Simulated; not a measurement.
# Ionising neptunium step by step, Np⁴⁸⁺ to Np⁷¹⁺

An exercise on one series of results from a longer session: the logs are not shown, and one member is left open.

Program: a radial shooting solver on a logarithmic mesh, Libxc functionals. Level of theory: scalar-relativistic Kohn-Sham, r2SCAN, spin-polarised, spherical densities, finite nucleus; open shells are filled with parallel spins first. These are calculated values, not measurements, unless marked.

## The atom as given

* element: neptunium (Z = 93)
* charges: 48 to 71
* first configuration: [Kr] 4d9
* last configuration: [Ar] 3d4

The outer shells:

Np⁴⁸⁺
```
[Kr] core
4d [↑↓][↑↓][↑↓][↑↓][↑ ]
```

Np⁷¹⁺
```
[Ar] core
3d [↑ ][↑ ][↑ ][↑ ][  ]
```

The first run:

Settings of this run:

```text
Z 93
configuration [Kr] 4d9
relativity scalar-relativistic
functional r2scan,r2scan
spin polarised
nucleus finite rms 5.7436 fm
c 137.035999084
```

Steps of the session up to this table: Np⁴⁸⁺, [Kr] 4d9.

One of the session's tables, all rows but one given; the rest of the session is left out.

It belongs to the step «Np⁴⁸⁺, [Kr] 4d9». Radial moments (bohr):

```
  level     <r>  outermost maximum (interpolated)  90 % within  nodes
  3d up  0.1349                             0.112        0.208      0
3d down  0.1349                             0.112        0.208      0
  4s up       ?                                 ?            ?      ?
4s down  0.2958                             0.289        0.419      3
  4p up  0.3116                             0.305        0.445      2
4p down  0.3117                             0.305        0.445      2
  4d up  0.3117                             0.301        0.454      1
4d down  0.3118                             0.301        0.454      1
```

Q: Estimate the row for 4s up from the others.

As computed: <r>: 0.2957; outermost maximum (interpolated): 0.289; 90 % within: 0.419; nodes: 3. In the column «<r>» it lies between 3d down (0.1349) and 4s down (0.2958).

Limits of these values: Open shells are spherical and high-spin; term and fine-structure splittings are not resolved.

Time and hardware: 24 timed runs behind this took 0.11 to 0.19 s of wall time each (median 0.17 s), on one thread (processor not recorded).
